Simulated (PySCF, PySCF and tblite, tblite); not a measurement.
# C8H16O: telling isomers apart by computed NMR, part 3 of 4

PySCF and tblite. Atoms count from 0. The steps go on from the part before.

### Step 10. Shieldings, isomer B, conformer 1: PBE0/6-31G*

What the job is given:

```
{"job": {"xc": "PBE0", "basis": "6-31G*", "kind": "nmr", "pop": false}, "charge": 0, "multiplicity": 1}
C      3.233157     0.500372    -0.159002
O      2.059406     0.597375    -0.931372
C      1.008229    -0.205728    -0.498306
C      1.239735    -1.690991    -0.623760
C     -0.117057     0.362520    -0.060378
C     -0.256753     1.856219     0.001117
C     -1.320070    -0.461347     0.340443
C     -2.323498    -0.524850    -0.815810
C     -1.996936     0.083071     1.598914
H      3.053274     0.823754     0.873123
H      3.959557     1.165128    -0.624116
H      3.636747    -0.517714    -0.144076
H      0.389659    -2.175689    -1.096518
H      1.403119    -2.154149     0.349909
H      2.115494    -1.867530    -1.244217
H     -1.168713     2.174832    -0.499887
H      0.591067     2.328476    -0.485719
H     -0.301645     2.196537     1.035205
H     -0.989254    -1.479931     0.560238
H     -3.155243    -1.177753    -0.559571
H     -1.844968    -0.906487    -1.714606
H     -2.719745     0.463754    -1.034104
H     -2.784379    -0.597241     1.916788
H     -2.444308     1.056009     1.415041
H     -1.277811     0.175510     2.409798
```

Output:

```text
coarse grid: 19696 points
cycle   1  E = -389.1831566481  dE =  9.118e-01  |g| = 6.446e-01  |ddm| = 4.307e+00
cycle   2  E = -389.1441133101  dE =  3.904e-02  |g| = 7.952e-01  |ddm| = 1.493e+00
cycle   3  E = -389.2797026203  dE = -1.356e-01  |g| = 1.051e-01  |ddm| = 8.904e-01
cycle   4  E = -389.2818449971  dE = -2.142e-03  |g| = 3.115e-02  |ddm| = 1.121e-01
cycle   5  E = -389.2820640346  dE = -2.190e-04  |g| = 8.356e-03  |ddm| = 3.397e-02
cycle   6  E = -389.2820757327  dE = -1.170e-05  |g| = 4.653e-03  |ddm| = 1.164e-02
cycle   7  E = -389.2820808150  dE = -5.082e-06  |g| = 5.091e-04  |ddm| = 4.939e-03
final grid: 186824 points
cycle   8  E = -389.2045512943  dE = -7.095e-05  |g| = 1.291e-02  |ddm| = 4.394e-02
cycle   9  E = -389.2045299249  dE =  2.137e-05  |g| = 1.666e-02  |ddm| = 2.697e-02
cycle  10  E = -389.2045905966  dE = -6.067e-05  |g| = 2.469e-03  |ddm| = 1.627e-02
cycle  11  E = -389.2045919563  dE = -1.360e-06  |g| = 3.512e-04  |ddm| = 2.857e-03
cycle  12  E = -389.2045919773  dE = -2.103e-08  |g| = 2.063e-04  |ddm| = 4.829e-04
cycle  13  E = -389.2045919871  dE = -9.756e-09  |g| = 3.609e-05  |ddm| = 2.134e-04
cycle  14  E = -389.2045919874  dE = -2.975e-10  |g| = 8.921e-06  |ddm| = 5.210e-05
converged SCF energy = -389.2045919874

GIAO shielding tensors (ppm)
atom      isotropic    diamagn.    paramagn.     s11        s22        s33       span
  0 C      141.991     244.447    -102.455    111.746    123.871    190.356     78.610
  1 O      254.652     393.141    -138.489    175.249    262.868    325.840    150.590
  2 C       55.901     249.688    -193.787    -26.920     89.004    105.618    132.538
  3 C      180.409     254.039     -73.630    166.901    179.947    194.380     27.479
  4 C       74.618     250.871    -176.253    -14.094     81.801    156.146    170.240
  5 C      185.077     253.388     -68.311    175.169    188.041    192.020     16.852
  6 C      165.382     244.165     -78.783    158.399    166.304    171.443     13.044
  7 C      175.109     248.699     -73.590    156.031    173.519    195.777     39.746
  8 C      175.519     248.803     -73.284    164.541    169.066    192.950     28.410
  9 H       29.187      29.468      -0.281     25.005     27.707     34.849      9.845
 10 H       28.650      29.133      -0.483     24.995     26.283     34.673      9.678
 11 H       28.699      29.352      -0.653     24.659     27.573     33.865      9.207
 12 H       30.384      32.416      -2.032     25.306     31.564     34.281      8.975
 13 H       30.507      32.091      -1.584     27.088     28.703     35.730      8.642
 14 H       30.914      31.458      -0.544     26.365     30.539     35.837      9.472
 15 H       31.241      32.509      -1.268     26.175     30.990     36.556     10.381
 16 H       29.823      32.170      -2.348     23.993     31.113     34.362     10.369
 17 H       31.147      32.358      -1.210     26.767     29.879     36.796     10.029
 18 H       29.791      33.965      -4.175     25.553     29.409     34.410      8.856
 19 H       31.365      30.866       0.499     27.248     28.891     37.956     10.708
 20 H       31.393      30.979       0.415     26.549     30.501     37.130     10.582
 21 H       31.241      31.471      -0.230     27.349     30.575     35.798      8.449
 22 H       31.321      30.822       0.499     27.098     29.087     37.778     10.680
 23 H       31.271      31.580      -0.309     27.536     30.712     35.565      8.029
 24 H       31.308      31.109       0.199     27.228     29.174     37.522     10.293
```

It took 68 s on 1 thread of Intel Xeon at 2.50GHz, shared host; peak memory 0.82 GiB.

In short: HOMO -5.92 eV, LUMO 1.29 eV; dipole 1.34 D.

### Step 11. Shieldings, isomer B, conformer 2: PBE0/6-31G*

What the job is given:

```
{"job": {"xc": "PBE0", "basis": "6-31G*", "kind": "nmr", "pop": false}, "charge": 0, "multiplicity": 1}
C      3.212795    -0.371001    -0.544176
O      2.186330    -0.144329     0.387324
C      0.868401    -0.265428    -0.036799
C      0.622787    -1.259913    -1.134219
C     -0.045244     0.473484     0.601474
C      0.381224     1.417815     1.693779
C     -1.544796     0.456147     0.373216
C     -2.193459    -0.866888     0.792109
C     -1.950089     0.865008    -1.046308
H      4.135919    -0.096444    -0.033981
H      3.099674     0.255664    -1.435409
H      3.279186    -1.420681    -0.849005
H     -0.433088    -1.455820    -1.257802
H      1.118302    -2.200545    -0.892747
H      1.019476    -0.899120    -2.083977
H      0.020774     2.424774     1.482757
H      1.461560     1.439198     1.786810
H     -0.042847     1.102575     2.647134
H     -1.955471     1.222753     1.040423
H     -1.894828    -1.691615     0.152383
H     -3.277478    -0.778656     0.747943
H     -1.909092    -1.112293     1.812676
H     -1.463561     1.799505    -1.316098
H     -3.027516     1.013078    -1.094054
H     -1.679896     0.116879    -1.784319
```

Output:

```text
coarse grid: 19696 points
cycle   1  E = -389.1809108885  dE =  9.220e-01  |g| = 6.443e-01  |ddm| = 4.301e+00
cycle   2  E = -389.1427657977  dE =  3.815e-02  |g| = 7.901e-01  |ddm| = 1.475e+00
cycle   3  E = -389.2782115101  dE = -1.354e-01  |g| = 1.042e-01  |ddm| = 8.622e-01
cycle   4  E = -389.2802793095  dE = -2.068e-03  |g| = 3.039e-02  |ddm| = 1.025e-01
cycle   5  E = -389.2804914471  dE = -2.121e-04  |g| = 5.610e-03  |ddm| = 3.355e-02
cycle   6  E = -389.2804965271  dE = -5.080e-06  |g| = 3.257e-03  |ddm| = 8.390e-03
cycle   7  E = -389.2804989697  dE = -2.443e-06  |g| = 5.854e-04  |ddm| = 3.318e-03
final grid: 186824 points
cycle   8  E = -389.2009815784  dE = -5.851e-05  |g| = 1.279e-02  |ddm| = 4.046e-02
cycle   9  E = -389.2009561302  dE =  2.545e-05  |g| = 1.709e-02  |ddm| = 2.728e-02
cycle  10  E = -389.2010199233  dE = -6.379e-05  |g| = 2.655e-03  |ddm| = 1.651e-02
cycle  11  E = -389.2010215092  dE = -1.586e-06  |g| = 3.474e-04  |ddm| = 2.814e-03
cycle  12  E = -389.2010215303  dE = -2.112e-08  |g| = 1.904e-04  |ddm| = 5.142e-04
cycle  13  E = -389.2010215388  dE = -8.505e-09  |g| = 3.363e-05  |ddm| = 2.039e-04
cycle  14  E = -389.2010215391  dE = -2.533e-10  |g| = 9.036e-06  |ddm| = 4.335e-05
converged SCF energy = -389.2010215391

GIAO shielding tensors (ppm)
atom      isotropic    diamagn.    paramagn.     s11        s22        s33       span
  0 C      143.639     243.268     -99.629    117.906    124.890    188.122     70.216
  1 O      250.839     392.371    -141.533    154.642    285.717    312.156    157.514
  2 C       56.820     250.313    -193.493    -24.453     83.929    110.984    135.437
  3 C      179.802     254.918     -75.116    173.812    177.732    187.861     14.049
  4 C       81.646     250.668    -169.022      2.984     82.191    159.764    156.780
  5 C      176.586     252.122     -75.537    166.804    171.177    191.776     24.972
  6 C      161.311     240.809     -79.499    148.737    159.659    175.536     26.798
  7 C      174.986     248.118     -73.132    159.951    172.339    192.667     32.716
  8 C      173.838     248.542     -74.704    159.336    170.053    192.125     32.789
  9 H       28.618      28.632      -0.014     24.511     26.830     34.512     10.001
 10 H       28.956      28.958      -0.001     25.516     26.378     34.975      9.458
 11 H       28.580      28.884      -0.304     24.419     27.301     34.022      9.603
 12 H       30.317      34.044      -3.727     25.463     30.626     34.864      9.401
 13 H       30.650      32.014      -1.364     26.313     29.521     36.116      9.803
 14 H       30.554      32.310      -1.757     26.871     29.202     35.589      8.718
 15 H       31.251      31.650      -0.399     27.002     29.906     36.846      9.844
 16 H       29.782      31.848      -2.066     23.587     31.454     34.304     10.718
 17 H       31.070      31.313      -0.243     26.877     29.635     36.699      9.821
 18 H       30.028      32.309      -2.282     26.342     29.485     34.257      7.915
 19 H       31.190      31.586      -0.396     26.734     31.838     34.997      8.263
 20 H       31.374      30.652       0.723     27.097     28.836     38.190     11.093
 21 H       31.098      30.707       0.391     26.934     29.545     36.816      9.882
 22 H       31.075      31.079      -0.003     27.251     29.372     36.603      9.352
 23 H       31.345      30.927       0.418     27.076     28.787     38.172     11.096
 24 H       31.158      32.073      -0.915     26.836     31.840     34.798      7.962
```

Run time: 68 s. Hardware: 1 thread of Intel Xeon at 2.50GHz, shared host; peak memory 0.82 GiB.

This run: HOMO -5.54 eV, LUMO 1.52 eV; dipole 1.40 D.

### Step 12. Shieldings, isomer B, conformer 3: PBE0/6-31G*

What the job is given:

```
{"job": {"xc": "PBE0", "basis": "6-31G*", "kind": "nmr", "pop": false}, "charge": 0, "multiplicity": 1}
C      2.956413    -0.803857     0.324548
O      2.243594     0.057656    -0.531261
C      0.954701     0.365125    -0.085162
C      0.925338     1.437114     0.970755
C     -0.088513    -0.244971    -0.649908
C      0.121434    -1.285604    -1.715571
C     -1.548529    -0.012676    -0.313657
C     -1.973466     1.456919    -0.305611
C     -1.921029    -0.699382     1.004226
H      3.938399    -0.940811    -0.125768
H      2.457022    -1.775991     0.414589
H      3.078504    -0.379785     1.328061
H      0.225236     1.207298     1.768837
H      0.652384     2.393530     0.527861
H      1.918952     1.547351     1.400124
H     -0.364252    -0.972661    -2.639549
H     -0.321912    -2.233349    -1.408753
H      1.177605    -1.432839    -1.917607
H     -2.125755    -0.504146    -1.105122
H     -1.652477     1.964025     0.597806
H     -3.058682     1.522901    -0.359034
H     -1.555520     1.975736    -1.164746
H     -1.687165    -1.760730     0.958707
H     -2.986365    -0.589355     1.195946
H     -1.376854    -0.267354     1.839423
```

Output:

```text
coarse grid: 19696 points
cycle   1  E = -389.1786164018  dE =  9.063e-01  |g| = 6.465e-01  |ddm| = 4.303e+00
cycle   2  E = -389.1414464741  dE =  3.717e-02  |g| = 7.928e-01  |ddm| = 1.471e+00
cycle   3  E = -389.2757164462  dE = -1.343e-01  |g| = 1.016e-01  |ddm| = 8.700e-01
cycle   4  E = -389.2776190233  dE = -1.903e-03  |g| = 3.096e-02  |ddm| = 1.038e-01
cycle   5  E = -389.2778381023  dE = -2.191e-04  |g| = 4.677e-03  |ddm| = 3.395e-02
cycle   6  E = -389.2778423650  dE = -4.263e-06  |g| = 2.044e-03  |ddm| = 6.993e-03
final grid: 186824 points
cycle   7  E = -389.1995697411  dE = -6.658e-05  |g| = 1.250e-02  |ddm| = 4.274e-02
cycle   8  E = -389.1995542060  dE =  1.554e-05  |g| = 1.540e-02  |ddm| = 2.599e-02
cycle   9  E = -389.1996081171  dE = -5.391e-05  |g| = 1.820e-03  |ddm| = 1.454e-02
cycle  10  E = -389.1996087878  dE = -6.707e-07  |g| = 2.489e-04  |ddm| = 1.983e-03
cycle  11  E = -389.1996087985  dE = -1.068e-08  |g| = 9.776e-05  |ddm| = 3.239e-04
cycle  12  E = -389.1996088003  dE = -1.769e-09  |g| = 4.839e-05  |ddm| = 1.383e-04
cycle  13  E = -389.1996088008  dE = -5.689e-10  |g| = 1.142e-05  |ddm| = 5.739e-05
converged SCF energy = -389.1996088008

GIAO shielding tensors (ppm)
atom      isotropic    diamagn.    paramagn.     s11        s22        s33       span
  0 C      141.351     245.043    -103.693    110.141    124.369    189.541     79.399
  1 O      256.166     392.108    -135.942    197.296    246.645    324.558    127.262
  2 C       53.403     249.443    -196.040    -31.601     83.935    107.876    139.477
  3 C      179.159     254.338     -75.179    166.357    180.136    190.984     24.628
  4 C       72.023     250.674    -178.651    -14.230     71.310    158.991    173.221
  5 C      176.064     252.281     -76.217    163.772    171.495    192.924     29.151
  6 C      162.192     241.646     -79.454    151.077    160.034    175.464     24.387
  7 C      174.671     248.542     -73.870    162.093    170.061    191.859     29.765
  8 C      176.627     248.717     -72.091    162.081    174.208    193.591     31.510
  9 H       28.734      29.289      -0.555     25.111     26.236     34.856      9.745
 10 H       29.218      29.918      -0.700     25.009     28.204     34.442      9.433
 11 H       28.828      29.874      -1.045     25.017     27.546     33.923      8.906
 12 H       30.683      33.298      -2.615     26.157     31.546     34.346      8.189
 13 H       30.333      31.733      -1.400     26.180     29.624     35.194      9.014
 14 H       30.792      31.818      -1.026     25.864     30.912     35.599      9.735
 15 H       31.091      31.166      -0.076     26.742     29.525     37.005     10.263
 16 H       30.977      31.734      -0.757     27.087     29.819     36.025      8.938
 17 H       29.822      31.800      -1.977     24.043     31.304     34.120     10.078
 18 H       30.049      32.284      -2.235     25.935     29.797     34.414      8.480
 19 H       31.049      31.973      -0.924     27.021     31.416     34.710      7.688
 20 H       31.235      30.676       0.559     26.968     28.718     38.020     11.052
 21 H       31.085      30.805       0.279     27.333     29.290     36.632      9.299
 22 H       31.202      31.211      -0.009     26.845     29.783     36.979     10.134
 23 H       31.410      30.918       0.492     27.156     28.951     38.122     10.966
 24 H       31.294      31.978      -0.684     26.909     31.576     35.399      8.490
```

Wall time 75 s (1 thread of Intel Xeon at 2.50GHz, shared host); peak memory 0.77 GiB.

In short: HOMO -6.07 eV, LUMO 1.20 eV; dipole 1.23 D.

### Step 13. The ensemble, isomer B: properties at PBE0/6-31G*

What the job is given:

```
{"job": {"study": "conf", "smiles": "CO/C(C)=C(\\C)C(C)C", "search": {"seed": 7378, "n_embed": 90, "ff_keep": 18, "window": 2.5, "nmax": 6, "temps": [250, 298.15, 350], "t_ref": 298.15, "order": 0.0005}, "level": {"nmr": {"xc": "PBE0", "basis": "6-31G*"}}, "kind": "conf"}, "charge": 0, "multiplicity": 1}
C      3.233157     0.500372    -0.159002
O      2.059406     0.597375    -0.931372
C      1.008229    -0.205728    -0.498306
C      1.239735    -1.690991    -0.623760
C     -0.117057     0.362520    -0.060378
C     -0.256753     1.856219     0.001117
C     -1.320070    -0.461347     0.340443
C     -2.323498    -0.524850    -0.815810
C     -1.996936     0.083071     1.598914
H      3.053274     0.823754     0.873123
H      3.959557     1.165128    -0.624116
H      3.636747    -0.517714    -0.144076
H      0.389659    -2.175689    -1.096518
H      1.403119    -2.154149     0.349909
H      2.115494    -1.867530    -1.244217
H     -1.168713     2.174832    -0.499887
H      0.591067     2.328476    -0.485719
H     -0.301645     2.196537     1.035205
H     -0.989254    -1.479931     0.560238
H     -3.155243    -1.177753    -0.559571
H     -1.844968    -0.906487    -1.714606
H     -2.719745     0.463754    -1.034104
H     -2.784379    -0.597241     1.916788
H     -2.444308     1.056009     1.415041
H     -1.277811     0.175510     2.409798
```

Output:

```text
conformer  sym    E(xTB)   E(DFT)   G(298.15 K)  weight  dipole/D
    1     C1      0.000    0.000    0.000   0.9720    1.343
    2     C1      1.473    2.218    2.264   0.0213    1.396
    3     C1      2.383    2.878    2.949   0.0067    1.233

mean shielding (ppm) by class
class atoms           250 K   298.15 K      350 K
  0 C  0            142.006    142.022    142.044
  1 O  1            254.618    254.581     254.53
  2 C  2             55.904     55.904     55.901
  3 C  3              180.4    180.388     180.37
  4 C  4             74.682      74.75     74.846
  5 C  5            184.967    184.835    184.636
  6 C  6            165.333    165.274    165.186
  7 C  7,8          175.306    175.297    175.285
  8 H  9,10,11       28.844     28.843     28.842
  9 H  12,13,14        30.6     30.599     30.598
 10 H  15,16,17      30.736     30.736     30.734
 11 H  18            29.794     29.797     29.803
 12 H  19,20,21      31.315     31.313     31.311
```

The search (ETKDG and KDG, MMFF94s, GFN2-xTB) embedded 90 structures, kept 3 distinct ones after the force field and 3 after xTB; 3 were carried on (window 2.5 kcal/mol at the search's own energies). Energies: PBE0/6-31G* with D3(BJ).

Conformer by conformer (298 K):

| no. | group | mirror pair | ΔE xTB | ΔE DFT | ΔG | weight (%) | μ (D) | C0–O1–C2–C3 (°) | C5–C4–C6–C7 (°) | A, B, C (GHz) |
| --- | --- | --- | --- | --- | --- | --- | --- | --- | --- | --- |
| 1 | C1 | yes | 0.00 | 0.00 | 0.00 | 97.2 | 1.34 | -66 | 80 | 2.62, 0.98, 0.86 |
| 2 | C1 | yes | 1.47 | 2.22 | 2.26 | 2.1 | 1.40 | 31 | -112 | 2.45, 1.03, 0.88 |
| 3 | C1 | yes | 2.38 | 2.88 | 2.95 | 0.7 | 1.23 | 80 | -130 | 2.34, 1.08, 0.93 |

Energies in kcal/mol. ΔG holds xTB vibrations and rotation, symmetry numbers and mirror pairs.

Weights (%) by temperature:

```csv
no.,250 K,298 K,350 K
1,98.7,97.2,94.9
2,1.0,2.1,3.7
3,0.3,0.7,1.4
```

Other ways of weighting, at the same temperature:

```csv
scheme,1,2,3,mean μ (D)
DFT free energy,97,2,1,1.34
"DFT energy, symmetry counted",97,2,1,1.34
DFT energy alone,97,2,1,1.34
"xTB energy, symmetry counted",91,8,2,1.34
xTB free energy,92,7,1,1.34
lowest conformer only,100,0,0,1.34
equal weights,33,33,33,1.32
conformers found from three starts alone,98,2,0,1.34
```

Shifts against references run at the same level ($^{1}$H TMS 32.41, $^{13}$C TMS 196.4, $^{17}$O H2O 326.0 ppm of shielding), by class of atoms, at 298 K:

| atoms | environment | no. 1 | no. 2 | no. 3 | average |
| --- | --- | --- | --- | --- | --- |
| C2 | alkene carbon bearing oxygen | 140.5 | 139.6 | 143.0 | 140.5 |
| C4 | β carbon of an enol-ether or enamine type C=C | 121.8 | 114.7 | 124.4 | 121.6 |
| C0 | methyl carbon bonded to O | 54.4 | 52.7 | 55.0 | 54.4 |
| C6 | allylic sp3 CH | 31.0 | 35.1 | 34.2 | 31.1 |
| C7, C8 | methyl carbon | 21.1 | 22.0 | 20.7 | 21.1 |
| C3 | allylic methyl carbon | 16.0 | 16.6 | 17.2 | 16.0 |
| C5 | allylic methyl carbon | 11.3 | 19.8 | 20.3 | 11.6 |
| H9, H10, H11 | hydrogen on a methyl carbon bonded to O | 3.57 | 3.69 | 3.48 | 3.57 |
| H18 | hydrogen on an allylic sp3 CH | 2.62 | 2.38 | 2.36 | 2.61 |
| H12, H13, H14 | hydrogen on an allylic methyl carbon | 1.81 | 1.90 | 1.81 | 1.81 |
| H15, H16, H17 | hydrogen on an allylic methyl carbon | 1.68 | 1.71 | 1.78 | 1.68 |
| H19, H20, H21 and 3 more | hydrogen on a methyl carbon | 1.10 | 1.20 | 1.20 | 1.10 |
| O1 | ether oxygen | 71.3 | 75.1 | 69.8 | 71.4 |

Effective distances for nuclear Overhauser effects, ⟨r⁻⁶⟩^(−1/6) over all pairs of two classes (Å): H12···H18 2.52; H18···H19 2.58; H9···H12 3.06; H15···H19 3.10; H15···H18 3.73; H12···H19 3.84; H9···H15 3.94.

(Continued in part 4 of 4.)
